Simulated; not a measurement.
Born–Oppenheimer molecular dynamics of a periodic cell of 23 atoms, Li₇B₄Pd₁₂ (host Li2BPd3, host structure R32, one Li atom removed), cell charge -1. It starts from an unrelaxed structure (largest force component 0.41 eV/Å).

Theory: DFT PBE, scalar-relativistic, plane waves, PAW. Settings: cutoff 420 eV, k mesh 1x1x1, fermi-dirac smearing 0.05 eV, no spin polarisation.

```
ensemble        : NVT, Langevin thermostat
time step       : 1.5 fs
steps asked     : 400
set temperature : 1500 K
friction        : 0.005 /fs
seed            : 285528
```

First frame:

```xyz
23
Lattice="4.8849 2.8203 3.9873 -4.8849 2.8203 3.9873 0.0000 -5.6406 3.9873" Properties=species:S:1:pos:R:3
Li 0.000 0.000 8.151
Li -1.897 -1.724 8.697
Li 2.442 -0.781 8.697
Li -0.545 2.505 8.697
Li 2.442 0.781 3.265
Li 0.000 0.000 3.811
Li -1.897 1.724 3.265
B -2.442 0.000 5.981
B 1.221 2.115 5.981
B 0.000 0.000 0.000
B 1.221 -2.115 5.981
Pd 0.677 2.820 3.987
Pd 0.339 4.035 6.536
Pd 2.104 -1.997 3.987
Pd -0.881 -1.526 5.981
Pd 1.763 0.000 5.981
Pd -3.664 -1.724 6.536
Pd 3.325 2.311 5.426
Pd -2.781 -0.824 3.987
Pd 3.325 -2.311 6.536
Pd 0.339 -4.035 5.426
Pd -0.881 1.526 5.981
Pd -3.664 1.724 5.426
```

What does the run give?

All steps were run.

```json
{"steps done": "400", "time covered": "600 fs", "mean temperature over the second half": "1539 K", "spread of the potential energy over the second half": "22.7 meV per atom", "mean potential energy of the second half above the start": "149.6 meV per atom"}
```

A run of 0.6 ps of so small a system gives no equilibrium averages. Limits of this set-up: coarse k mesh, charged cell in a uniform background, uncorrected.

What happens to the structure?

Mean squared displacements from the first frame to the last, about the centre of mass: Li 2.13 Å², B 0.22 Å², Pd 0.32 Å². This is one draw of velocities; another would differ in detail.

How do temperature and energy run in time?


| time (fs) | T (K) | potential energy less start (eV) |
| --- | --- | --- |
| 0.0 | 1435 | 0.000 |
| 49.5 | 1297 | 1.083 |
| 99.0 | 1284 | 2.083 |
| 148.5 | 1142 | 2.445 |
| 198.0 | 1724 | 2.440 |
| 247.5 | 1491 | 3.133 |
| 297.0 | 1553 | 2.179 |
| 346.5 | 1453 | 3.265 |
| 396.0 | 1580 | 2.901 |
| 445.5 | 1499 | 3.824 |
| 495.0 | 1476 | 3.982 |
| 544.5 | 1436 | 4.360 |
| 594.0 | 1660 | 4.068 |

Time of the run: 7.2 min on 1 thread of AMD EPYC 9B45 (Zen 5), with other jobs on the host, peak memory 0.53 GiB.
